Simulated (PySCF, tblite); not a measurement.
# C7H11Br: geometry, infrared bands and NMR shifts

What infrared bands and NMR shifts should C7H11Br (`C=C[C@H]1C[C@@](C)(Br)C1`) show?

The runs use tblite 0.8.0 and PySCF 2.14.0, with density-fitted response routines of our own; the level of theory stands in each step. All values are computed, except where a source is named. Atoms are numbered from 0 throughout.

## Step 1: The molecule as given

19 atoms, charge 0, multiplicity 1; geometry from: force field or distance geometry start.

Bonds of the start (Å): C0–C1 1.33, C1–C2 1.47, C2–C3 1.54, C3–C4 1.55, C4–C5 1.53, C4–Br6 1.95, C4–C7 1.57, C7–C2 1.56, C0–H8 1.09, C0–H9 1.07, C1–H10 1.10, C2–H11 1.10, C3–H12 1.11, C3–H13 1.10, C5–H14 1.09, C5–H15 1.10, C5–H16 1.09, C7–H17 1.09, C7–H18 1.10.

## Step 2: Relaxing the molecule with GFN2-xTB

The job: settings as JSON, then the geometry in Å.

```
{"job": {"kind": "relax", "xc": "GFN2-xTB", "basis": "xTB"}, "charge": 0, "multiplicity": 1}
C      2.710600     0.470500    -1.300600
C      2.039000    -0.172400    -0.342700
C      0.573400    -0.257200    -0.363600
C     -0.096500    -1.030500     0.787800
C     -1.211100     0.047800     0.839700
C     -2.454700    -0.268400    -0.001300
Br    -1.711300     0.605400     2.642600
C     -0.178700     1.006600     0.153600
H      2.190900     0.955100    -2.121600
H      3.781900     0.533700    -1.280900
H      2.586700    -0.654700     0.475400
H      0.194400    -0.596600    -1.344500
H      0.506800    -1.097300     1.718400
H     -0.422700    -2.051100     0.540000
H     -2.193400    -0.570000    -1.014300
H     -3.030700    -1.079900     0.465500
H     -3.100700     0.612000    -0.078600
H      0.395500     1.616700     0.843500
H     -0.589100     1.657400    -0.625800
```

Run with:

```
$ OMP_NUM_THREADS=1 python probes_run.py task.json out
```

One launch serves the whole session: the jobs run in the order shown.

**Question.** This job is followed by: GFN2-xTB harmonic vibrations, gas phase; GIAO PBE0/pcSseg-1 NMR shielding, non-relativistic, gas phase. Predict these results of the whole session: strongest single infrared mode (GFN2-xTB); zero-point energy (GFN2-xTB); 13C shifts against TMS (PBE0/pcSseg-1, means over atoms taken as alike); 1H shifts against TMS (PBE0/pcSseg-1, means over atoms taken as alike); 79Br shifts against HBr (PBE0/pcSseg-1); surface potential, least and greatest.

The runs gave:

| quantity | value |
| --- | --- |
| strongest single infrared mode (GFN2-xTB) | 3021 cm⁻¹, 52 km/mol |
| zero-point energy (GFN2-xTB) | 99.9 kcal/mol |
| 13C shifts against TMS (PBE0/pcSseg-1, means over atoms taken as alike) | 152.7, 120.4, 70.7, 50.7, 36.0, 35.7 ppm |
| 1H shifts against TMS (PBE0/pcSseg-1, means over atoms taken as alike) | 6.27, 5.27, 5.19, 2.78, 2.63, 2.50, 1.85 ppm |
| 79Br shifts against HBr (PBE0/pcSseg-1) | 774 ppm |
| surface potential, least and greatest | -0.78 V and 0.87 V |

In words: The optimisation took 115 steps and gained 0.219 eV; among the close pairs (by a distance rule), C4–C7 changed most, from 1.567 to 1.532 Å. All 51 modes are real, so the xTB geometry is a minimum. Unscaled tight-binding wavenumbers are off by several per cent, some by more. Its intensities can rank the bands wrongly. C4 stands next to heavy halogen, whose spin-orbit shielding this run leaves out, so the computed shift lies too far downfield, most of all for carbon beside Br or I. The most deshielded carbon is C1 (alkene CH), at 152.7 ppm: an sp2 carbon of a C=C bond. The most deshielded hydrogen is H10 (hydrogen on an alkene CH), at 6.27 ppm: olefinic region. At PBE0/pcSseg-1: Shielding is most anisotropic at Br6 (span 1689 ppm, paramagnetic term -1274 ppm). Spin-orbit coupling is left out, which matters for shieldings and couplings at and beside the heavy atoms.

Wall times with 19 atoms in the input: PBE0/pcSseg-1 NMR shielding in PySCF, 56 s, on one thread of Intel Xeon Platinum 8581C. The hosts were shared with other jobs, which can slow a run.
